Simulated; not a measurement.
# NiPt3: the cost of one run

Method: DFT PBE, scalar-relativistic, plane waves, PAW.

1 further run of the same task is left out (it didn't finish).

## 1. The structure to begin with

It takes space group P4/mmm (No. 123, tetragonal). Conventional cell: a = 3.912 Å, b = 3.912 Å, c = 3.910 Å, α = 90.00°, β = 90.00°, γ = 90.00°. Ni (site symmetry 4/mmm) has 2 Pt at 1.96 Å as nearest neighbours. Pt (site symmetry mmm) has 2 Pt at 1.96 Å as nearest neighbours. Pt (site symmetry 4/mmm) has 2 Ni at 1.96 Å and 4 Pt at 1.96 Å as nearest neighbours.

As a file:

```
CELL_PARAMETERS angstrom
3.91196 0.00000 0.00000
0.00000 3.91196 0.00000
0.00000 0.00000 3.91006
ATOMIC_POSITIONS crystal
Ni 0.50000 0.50000 0.00000
Pt 0.00000 0.50000 0.50000
Pt 0.50000 0.00000 0.50000
Pt 0.50000 0.50000 0.50000
```

The cell is invented: random cell by space group and Wyckoff sites (P4/mmm, No. 123). The dimensions are guesses.

## 2. The guess as it stands, on a coarse mesh

Input file input.yaml:

```yaml
crystal:
  lattice:
    - [3.91196054, 0.0, 0.0]
    - [0.0, 3.91196054, 0.0]
    - [0.0, 0.0, 3.91006419]
  atoms:
    - { symbol: Ni, position: [0.5, 0.5, 0.0], spin: 2.0 }
    - { symbol: Pt, position: [0.0, 0.5, 0.5] }
    - { symbol: Pt, position: [0.5, 0.0, 0.5] }
    - { symbol: Pt, position: [0.5, 0.5, 0.5] }
basis:
  ecutwfc: 420
kpoints:
  mp_grid: { grid: [4, 4, 4] }
hamiltonian:
  xc: pbe
scf:
  occupations: { method: gaussian, width: 0.1 }
  lower_state_search: "off"
output:
  forces: true
  stress: true
  eigenvalues: true
  populations: true
magnetization:
  spin_polarized: true
```

Run with:

```
> dft run input.yaml --threads 1 --pin off --max-ram 2560MiB --backend cpu --events-out ev --progress --plain --runs-dir out
```

What time and memory should one allow on 1 thread of Intel Xeon Platinum 8259CL at 2.50GHz (Skylake/Cascade Lake), shared host?

About 17 s, with a peak of 0.43 GiB.
